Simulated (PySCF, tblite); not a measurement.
# C₅H₉ClF₂Ge: geometry, infrared bands and NMR shifts

Wanted: the infrared bands and NMR shifts of C₅H₉ClF₂Ge (`C[CH2][Ge@]1([Cl])[C@H](F)C[C@@H]1F`), by calculation.

The runs use tblite 0.8.0 and PySCF 2.14.0, with density-fitted response routines of our own; the level of theory stands in each step. All values are computed, except where a source is named. Atoms count from 0, in the outputs and in this text.

## (1) The starting structure

18 atoms, charge 0, multiplicity 1; geometry from: force field or distance geometry start.

Bonds of the start (Å): C0–C1 1.51, C1–Ge2 1.90, Ge2–Cl3 2.15, Ge2–C4 1.96, C4–F5 1.37, C4–C6 1.51, C6–C7 1.53, C7–F8 1.36, C7–Ge2 1.92, C0–H9 1.11, C0–H10 1.11, C0–H11 1.11, C1–H12 1.12, C1–H13 1.11, C4–H14 1.11, C6–H15 1.11, C6–H16 1.11, C7–H17 1.12.

## (2) Optimising the geometry with GFN2-xTB

What the job is given:

```
{"job": {"kind": "relax", "xc": "GFN2-xTB", "basis": "xTB"}, "charge": 0, "multiplicity": 1}
C      2.376300     0.138200     0.383200
C      1.758000    -0.250600    -0.933700
Ge    -0.091200    -0.690700    -0.876900
Cl    -0.666600    -2.456800    -1.951000
C     -1.336400     0.809600    -1.096100
F     -0.963300     1.965600    -0.465600
C     -2.297500     0.027600    -0.241700
C     -1.106100    -0.235400     0.687600
F     -0.761600     0.900700     1.354400
H      3.454400    -0.104100     0.326400
H      2.316900     1.241400     0.501400
H      1.934000    -0.365600     1.267000
H      2.308100    -1.163300    -1.262900
H      1.913900     0.602800    -1.625400
H     -1.649900     0.948000    -2.154800
H     -3.127100     0.594900     0.220200
H     -2.673700    -0.873000    -0.768400
H     -1.397100    -1.083000     1.359900
```

Launch:

```sh
$ OMP_NUM_THREADS=1 python probes_run.py task.json out
```

The driver reads the jobs from task.json and runs them one after another.

Standard output:

```text
step      E/eV     max force
  0    -848.38281    4.875
  1    -848.96463    1.917
  2    -849.34671    2.024
  3    -849.74092    0.986
  4    -849.86567    0.754
  5    -849.94496    0.683
  6    -849.99549    0.749
  7    -850.04057    0.659
  8    -850.09284    0.633
  9    -850.14464    0.580
 10    -850.18333    0.511
 11    -850.20779    0.307
 12    -850.22435    0.304
 13    -850.23811    0.282
 14    -850.25112    0.273
 15    -850.26464    0.293
 16    -850.28065    0.329
 17    -850.30030    0.376
 18    -850.32141    0.318
 19    -850.33849    0.267
 20    -850.34917    0.229
 21    -850.35782    0.248
 22    -850.36760    0.297
 23    -850.37770    0.237
 24    -850.38592    0.185
 25    -850.39126    0.177
 26    -850.39504    0.135
 27    -850.39824    0.132
 28    -850.40118    0.123
 29    -850.40353    0.111
 30    -850.40523    0.096
 31    -850.40667    0.118
 32    -850.40834    0.152
 33    -850.41071    0.174
 34    -850.41273    0.139
 35    -850.41440    0.090
 36    -850.41563    0.096
 37    -850.41673    0.082
 38    -850.41783    0.088
 39    -850.41888    0.070
 40    -850.41984    0.067
 41    -850.42077    0.071
 42    -850.42184    0.102
 43    -850.42322    0.116
 44    -850.42478    0.115
 45    -850.42626    0.088
 46    -850.42758    0.093
 47    -850.42865    0.111
 48    -850.42992    0.094
 49    -850.43110    0.053
 50    -850.43155    0.049
 51    -850.43189    0.051
 52    -850.43228    0.052
 53    -850.43281    0.056
 54    -850.43354    0.078
 55    -850.43455    0.087
 56    -850.43600    0.088
 57    -850.43807    0.123
 58    -850.44067    0.124
 59    -850.44335    0.103
 60    -850.44574    0.123
 61    -850.44793    0.110
 62    -850.44934    0.216
 63    -850.45064    0.182
 64    -850.45281    0.095
 65    -850.45389    0.055
 66    -850.45442    0.048
 67    -850.45487    0.049
 68    -850.45538    0.054
 69    -850.45587    0.043
 70    -850.45625    0.040
 71    -850.45657    0.038
 72    -850.45688    0.060
 73    -850.45725    0.051
 74    -850.45765    0.063
 75    -850.45805    0.042
 76    -850.45849    0.049
 77    -850.45917    0.046
 78    -850.46018    0.068
 79    -850.46150    0.092
 80    -850.46233    0.120
 81    -850.46373    0.095
 82    -850.46457    0.078
 83    -850.46594    0.071
 84    -850.46666    0.084
 85    -850.46755    0.076
 86    -850.46832    0.078
 87    -850.46931    0.080
 88    -850.46955    0.145
 89    -850.47116    0.065
 90    -850.47234    0.072
 91    -850.47554    0.089
 92    -850.47730    0.093
 93    -850.47964    0.105
 94    -850.48098    0.116
 95    -850.48221    0.108
 96    -850.48399    0.095
 97    -850.48555    0.086
 98    -850.48674    0.090
 99    -850.48799    0.079
100    -850.48928    0.084
101    -850.49073    0.065
102    -850.49152    0.055
103    -850.49196    0.054
104    -850.49232    0.049
105    -850.49287    0.044
106    -850.49333    0.054
107    -850.49388    0.049
108    -850.49438    0.044
109    -850.49490    0.051
110    -850.49535    0.053
111    -850.49567    0.044
112    -850.49585    0.034
113    -850.49599    0.032
114    -850.49614    0.028
115    -850.49636    0.035
116    -850.49658    0.040
117    -850.49679    0.032
118    -850.49698    0.036
119    -850.49717    0.030
120    -850.49736    0.025
121    -850.49755    0.029
122    -850.49776    0.034
123    -850.49802    0.037
124    -850.49830    0.038
125    -850.49863    0.040
126    -850.49903    0.040
127    -850.49958    0.068
128    -850.50033    0.087
129    -850.50111    0.071
130    -850.50168    0.050
131    -850.50201    0.044
132    -850.50231    0.041
133    -850.50276    0.047
134    -850.50334    0.047
135    -850.50403    0.049
136    -850.50456    0.047
137    -850.50486    0.042
138    -850.50505    0.040
139    -850.50519    0.031
140    -850.50535    0.026
141    -850.50557    0.032
142    -850.50568    0.032
143    -850.50587    0.032
144    -850.50605    0.034
145    -850.50628    0.033
146    -850.50660    0.047
147    -850.50706    0.059
148    -850.50764    0.057
149    -850.50828    0.054
150    -850.50892    0.072
151    -850.50964    0.077
152    -850.51060    0.090
153    -850.51167    0.087
154    -850.51258    0.072
155    -850.51303    0.085
156    -850.51386    0.083
157    -850.51451    0.060
158    -850.51548    0.059
159    -850.51615    0.058
160    -850.51699    0.057
161    -850.51759    0.053
162    -850.51779    0.079
163    -850.51832    0.042
164    -850.51865    0.040
165    -850.51907    0.037
166    -850.51925    0.040
167    -850.51943    0.030
168    -850.51965    0.029
169    -850.51988    0.035
170    -850.52014    0.044
171    -850.52035    0.057
172    -850.52054    0.053
173    -850.52079    0.043
174    -850.52114    0.053
175    -850.52155    0.051
176    -850.52196    0.045
177    -850.52229    0.034
178    -850.52252    0.061
179    -850.52276    0.028
180    -850.52297    0.027
181    -850.52312    0.020
182    -850.52322    0.019
183    -850.52331    0.015
184    -850.52335    0.011
185    -850.52337    0.011
186    -850.52339    0.009
```

Hardware: 1 thread of Arm Neoverse N1, shared host.

Relaxation path: (not every step is listed)

| step | energy from step 0 (eV) | largest force (eV/Å) |
| --- | --- | --- |
| 0 | 0.0000 | 4.8748 |
| 1 | -0.5818 | 1.9170 |
| 2 | -0.9639 | 2.0237 |
| 3 | -1.3581 | 0.9860 |
| 4 | -1.4829 | 0.7543 |
| 5 | -1.5622 | 0.6833 |
| 6 | -1.6127 | 0.7494 |
| 7 | -1.6578 | 0.6587 |
| 8 | -1.7100 | 0.6328 |
| 25 | -2.0085 | 0.1771 |
| 42 | -2.0390 | 0.1018 |
| 59 | -2.0605 | 0.1029 |
| 76 | -2.0757 | 0.0488 |
| 93 | -2.0968 | 0.1046 |
| 110 | -2.1125 | 0.0532 |
| 127 | -2.1168 | 0.0681 |
| 144 | -2.1232 | 0.0342 |
| 161 | -2.1348 | 0.0528 |
| 178 | -2.1397 | 0.0615 |
| 181 | -2.1403 | 0.0198 |
| 182 | -2.1404 | 0.0189 |
| 183 | -2.1405 | 0.0151 |
| 184 | -2.1405 | 0.0112 |
| 185 | -2.1406 | 0.0108 |
| 186 | -2.1406 | 0.0088 |

Distances of close pairs at the start and the end, largest changes first:

| bond | before (Å) | after (Å) | change (Å) |
| --- | --- | --- | --- |
| Ge2–C7 | 1.920 | 2.061 | +0.141 |
| C1–Ge2 | 1.902 | 2.028 | +0.127 |
| Ge2–C4 | 1.962 | 2.061 | +0.099 |
| C7–H17 | 1.120 | 1.093 | -0.028 |
| C4–C6 | 1.505 | 1.531 | +0.026 |
| C1–H12 | 1.115 | 1.091 | -0.025 |
| C0–H10 | 1.111 | 1.088 | -0.023 |
| C0–H11 | 1.109 | 1.088 | -0.021 |

The next job starts from the end point, and lists it.

## (3) Vibrational analysis with GFN2-xTB

What the job is given:

```
{"job": {"kind": "ir", "xc": "GFN2-xTB", "basis": "xTB"}, "charge": 0, "multiplicity": 1}
C      2.085840     0.673541     0.258777
C      1.911712    -0.441120    -0.760641
Ge    -0.045579    -0.863869    -1.084515
Cl    -0.280680    -2.435471    -2.510753
C     -1.400790     0.679888    -1.253552
F     -0.890894     1.939479    -1.475609
C     -1.846786     0.471220     0.196425
C     -1.340650    -0.937861     0.516860
F     -0.780492    -1.027725     1.771489
H      3.144393     0.876679     0.412096
H      1.609040     1.588648    -0.086462
H      1.651108     0.392456     1.215660
H      2.388000    -1.362119    -0.422239
H      2.347740    -0.166015    -1.721914
H     -2.203048     0.541566    -1.982501
H     -1.318897     1.184648     0.830463
H     -2.918714     0.594926     0.346474
H     -2.120061    -1.702554     0.473525
```

Standard output:

```text
mode    cm-1     km/mol
  1      50.9      0.24
  2      62.5      1.92
  3      71.7      3.27
  4      75.5      2.10
  5      96.3      3.57
  6      96.4      6.57
  7     198.6      8.30
  8     210.2      8.26
  9     249.2      2.93
 10     254.9      7.86
 11     351.7     72.95
 12     381.6     24.65
 13     407.1     16.76
 14     429.3      0.95
 15     503.1     29.88
 16     515.9     33.21
 17     570.9     14.41
 18     700.6     46.43
 19     861.1     25.84
 20     944.2     17.42
 21     966.2     24.09
 22     994.3     22.79
 23    1027.2      0.85
 24    1033.1     22.76
 25    1056.0     58.33
 26    1058.1     43.06
 27    1067.7      4.91
 28    1139.8     41.57
 29    1179.0      0.22
 30    1209.5     12.12
 31    1210.4      1.91
 32    1237.8      0.59
 33    1280.4      1.04
 34    1292.0     30.52
 35    1406.7      5.13
 36    1432.5      0.32
 37    1453.2      6.94
 38    1490.4      4.30
 39    1493.3      6.43
 40    2929.6      6.62
 41    2931.7     49.62
 42    2960.1     14.85
 43    2965.4     14.83
 44    2994.8     32.62
 45    3002.1     10.44
 46    3020.0     33.49
 47    3031.4     13.71
 48    3033.1     10.84
```

Hardware: 1 thread of Arm Neoverse N1, shared host.

The strongest bands and the atoms that carry them (share of the mass-weighted mode):

| cm⁻¹ | km/mol | atoms |
| --- | --- | --- |
| 352 | 73.0 | Cl3 46 %, Ge2 24 % |
| 516 | 33.2 | C7 28 %, C4 28 % |
| 701 | 46.4 | H12 33 %, H13 33 %, C1 18 % |
| 1056 | 58.3 | C4 24 %, C7 19 %, H16 13 %, C6 12 % |
| 1058 | 43.1 | C7 23 %, C4 18 %, C1 13 % |
| 1140 | 41.6 | H17 28 %, H14 28 %, C6 11 %, C4 10 % |
| 2932 | 49.6 | H17 46 %, H14 45 % |
| 3020 | 33.5 | H9 87 % |

## (4) Nuclear shieldings: PBE0/pcSseg-1

Settings changed since step 3:

```diff
@@ -1,2 +1,2 @@
-{"job": {"kind": "ir", "xc": "GFN2-xTB", "basis": "xTB"}, "charge": 0, "multiplicity": 1}
+{"job": {"kind": "nmr", "xc": "PBE0", "basis": "pcSseg-1"}, "charge": 0, "multiplicity": 1}
 C      2.085840     0.673541     0.258777
```

Method: GIAO PBE0/pcSseg-1 NMR shielding, non-relativistic, gas phase.

Standard output:

```text
coarse grid: 72480 points
cycle   1  E = -2931.5944427984  dE =  2.065e-01  |g| = 1.105e+00  |ddm| = 3.909e+00
cycle   2  E = -2931.4627123881  dE =  1.317e-01  |g| = 1.408e+00  |ddm| = 1.615e+00
cycle   3  E = -2931.7289362662  dE = -2.662e-01  |g| = 1.668e-01  |ddm| = 1.094e+00
cycle   4  E = -2931.7332007642  dE = -4.264e-03  |g| = 7.166e-02  |ddm| = 1.502e-01
cycle   5  E = -2931.7340268617  dE = -8.261e-04  |g| = 1.162e-02  |ddm| = 5.418e-02
cycle   6  E = -2931.7340582045  dE = -3.134e-05  |g| = 2.952e-03  |ddm| = 1.695e-02
cycle   7  E = -2931.7340602995  dE = -2.095e-06  |g| = 8.959e-04  |ddm| = 3.448e-03
final grid: 152384 points
cycle   8  E = -2931.7341140241  dE =  3.653e-08  |g| = 1.152e-03  |ddm| = 3.154e-03
cycle   9  E = -2931.7341137333  dE =  2.908e-07  |g| = 1.554e-03  |ddm| = 2.367e-03
cycle  10  E = -2931.7341143531  dE = -6.198e-07  |g| = 1.330e-04  |ddm| = 1.424e-03
cycle  11  E = -2931.7341143568  dE = -3.675e-09  |g| = 1.814e-05  |ddm| = 1.090e-04
cycle  12  E = -2931.7341143569  dE = -5.593e-11  |g| = 5.526e-06  |ddm| = 1.537e-05
converged SCF energy = -2931.7341143569

GIAO shielding tensors (ppm)
atom      isotropic    diamagn.    paramagn.     s11        s22        s33       span
  0 C      175.808     248.520     -72.712    167.915    172.411    187.097     19.182
  1 C      160.436     250.672     -90.236    138.400    161.046    181.862     43.462
  2 Ge    1231.466    2754.756   -1523.290   1203.050   1226.530   1264.817     61.767
  3 Cl     927.555    1148.443    -220.888    856.914    933.542    992.210    135.297
  4 C       83.031     246.844    -163.814     40.994     74.302    133.796     92.801
  5 F      381.145     474.221     -93.075    313.815    382.018    447.604    133.790
  6 C      141.585     253.792    -112.207    116.130    147.966    160.659     44.529
  7 C       83.072     245.113    -162.041     41.020     74.297    133.899     92.879
  8 F      381.323     475.081     -93.758    314.016    382.168    447.784    133.768
  9 H       30.202      27.753       2.449     24.787     27.168     38.651     13.864
 10 H       30.093      30.949      -0.856     24.894     29.975     35.410     10.516
 11 H       30.092      31.314      -1.223     24.884     29.989     35.403     10.520
 12 H       29.716      29.453       0.263     24.678     29.053     35.417     10.739
 13 H       29.707      28.985       0.722     24.672     29.034     35.414     10.742
 14 H       26.162      29.703      -3.540     23.404     27.241     27.841      4.437
 15 H       28.860      31.327      -2.467     27.274     27.586     31.720      4.445
 16 H       28.192      28.946      -0.754     24.181     26.285     34.110      9.929
 17 H       26.166      29.704      -3.538     23.413     27.239     27.845      4.432
```

It took 1.8 min on 1 thread of Arm Neoverse N1, shared host; peak memory 1 GiB.

Shifts follow as δ = σ(reference) − σ, with reference shieldings (ppm) from runs at the same level and on the same kind of geometry: 1H TMS 31.72, 13C TMS 186.9, 19F CFCl3 170.9, 73Ge GeMe4 1331, 35Cl HCl 950. The references are single molecules in the gas phase, so shifts against H2O, NH3, PH3, H3PO4 or CFCl3 are not on the usual liquid scales and can be off by tens of ppm. Atoms listed in one row are averaged.

| atoms | environment | σ (ppm) | δ (ppm) |
| --- | --- | --- | --- |
| C4, C7 | sp3 CH bonded to F and Ge | 83.1 | 103.9 |
| C6 | sp3 CH2 in a ring | 141.6 | 45.3 |
| C1 | sp3 CH2 bonded to Ge | 160.4 | 26.5 |
| C0 | methyl carbon | 175.8 | 11.1 |
| H14, H17 | hydrogen on an sp3 CH bonded to F and Ge | 26.16 | 5.55 |
| H16 | hydrogen on an sp3 CH2 in a ring | 28.19 | 3.52 |
| H15 | hydrogen on an sp3 CH2 in a ring | 28.86 | 2.86 |
| H12, H13 | hydrogen on an sp3 CH2 bonded to Ge | 29.71 | 2.01 |
| H9, H10, H11 | hydrogen on a methyl carbon | 30.13 | 1.59 |
| Ge2 | germanium bonded to 3 C, Cl, in a 4-membered ring | 1231 | 99 |
| Cl3 | chlorine bonded to Ge | 928 | 22 |
| F5, F8 | fluorine on an sp3 carbon | 381.2 | -210.3 |

Charges from the same density, by scheme (e):

| atoms | Mulliken | IAO | Hirshfeld | ESP fit |
| --- | --- | --- | --- | --- |
| C0 | -0.29 | -0.42 | -0.12 | -0.23 |
| C1 | -0.52 | -0.46 | -0.12 | 0.07 |
| Ge2 | 0.86 | 0.83 | 0.39 | 0.16 |
| Cl3 | -0.35 | -0.30 | -0.17 | -0.21 |
| C4, C7 | -0.05 | -0.04 | -0.01 | 0.16 |
| F5, F8 | -0.32 | -0.32 | -0.12 | -0.25 |
| C6 | -0.18 | -0.30 | -0.10 | -0.25 |

Mayer bond orders: C0–C1 1.04, C1–Ge2 0.96, Ge2–Cl3 0.92, Ge2–C4 0.87, C4–F5 0.85, C4–C6 0.96, C6–C7 0.96, C7–F8 0.85, C7–Ge2 0.87.

Ring of atoms Ge2, C4, C6, C7: NICS(0) -2.7, NICS(1) -2.3, NICS(1)zz 0.2 ppm (means of both faces; NICS(1) differs between them: -4.5 and -0.1).

The two faces differ (NICS(1)zz -3.0 and 3.5 ppm).

Orbitals, density, ELF and potential are computed afterwards from the orbital file.

Frontier orbitals at PBE0/pcSseg-1, with the share of their density that lies nearest to each atom:

| orbital | energy (eV) | lies on |
| --- | --- | --- |
| HOMO | -7.52 | C4, C7 about 20 % each; Ge2 17 %; F5, F8 about 11 % each |
| LUMO | -0.08 | Ge2 32 %; Cl3 24 %; C4, C7 about 6 % each |

ELF in a plane through or near 8 of the atoms.

Values, 10 rows by 14 columns:
```
0.00 0.00 0.00 0.00 0.00 0.00 0.00 0.00 0.00 0.00 0.00 0.00 0.00 0.00
0.00 0.00 0.00 0.00 0.00 0.00 0.00 0.00 0.00 0.00 0.00 0.00 0.00 0.00
0.00 0.00 0.00 0.00 0.00 0.00 0.00 0.00 0.00 0.00 0.00 0.00 0.00 0.00
0.00 0.00 0.35 0.60 0.14 0.18 0.03 0.28 1.00 0.73 0.27 0.26 0.00 0.00
0.00 0.01 0.98 1.00 0.37 0.55 0.07 0.03 0.74 0.39 1.00 0.99 0.05 0.00
0.00 0.00 0.01 0.12 0.54 0.47 0.53 0.16 0.14 0.21 0.11 0.04 0.00 0.00
0.00 0.00 0.01 0.14 0.51 0.51 0.17 0.66 0.26 0.02 0.00 0.00 0.00 0.00
0.00 0.00 0.00 0.00 0.00 0.05 0.74 0.28 0.84 0.44 0.00 0.00 0.00 0.00
0.00 0.00 0.00 0.00 0.00 0.21 0.80 0.75 0.84 0.38 0.00 0.00 0.00 0.00
0.00 0.00 0.00 0.00 0.00 0.00 0.03 0.08 0.04 0.00 0.00 0.00 0.00 0.00
```
The map spans 11.5 Å across and 11.8 Å up, centred on the molecule. Atoms in the plane (x, y in Å): C0 (-2.1, 0.8), C1 (-1.9, -0.7), Ge2 (0.1, -1.2), Cl3 (0.4, -3.3), C6 (1.8, 0.7), H9 (-3.2, 1.1), H15 (1.3, 1.7), H16 (2.9, 0.9).

On the surface of density 0.002 e/bohr³ the electrostatic potential runs from -0.87 V near F5 to 1.29 V near H17.

## (5) Outcome

```
                                                                 quantity                             value
                                strongest single infrared mode (GFN2-xTB)               352 cm⁻¹, 73 km/mol
                                             zero-point energy (GFN2-xTB)                     81.4 kcal/mol
  13C shifts against TMS (PBE0/pcSseg-1, means over atoms taken as alike)       103.9, 45.3, 26.5, 11.1 ppm
   1H shifts against TMS (PBE0/pcSseg-1, means over atoms taken as alike)  5.55, 3.52, 2.86, 2.01, 1.59 ppm
                                73Ge shifts against GeMe4 (PBE0/pcSseg-1)                            99 ppm
                                  35Cl shifts against HCl (PBE0/pcSseg-1)                            22 ppm
19F shifts against CFCl3 (PBE0/pcSseg-1, means over atoms taken as alike)                        -210.3 ppm
                                    surface potential, least and greatest                -0.87 V and 1.29 V
```

What this shows: Over 186 steps the energy fell by 2.141 eV; of the close pairs, Ge2–C7 changed most, 1.920 to 2.061 Å. No mode is imaginary among the 48: a minimum at this level. Unscaled tight-binding wavenumbers are off by several per cent, some by more. Its intensities can rank the bands wrongly. The most deshielded carbon is C4, C7 (mean) (sp3 CH bonded to F and Ge), at 103.9 ppm: deshielded by the electronegative neighbour. H14, H17 (mean) (hydrogen on an sp3 CH bonded to F and Ge) lies farthest downfield among hydrogen, at 5.55 ppm; its carbon carries F, which withdraws density. Spin-orbit coupling is left out, which matters for shieldings and couplings at and beside the heavy atoms.
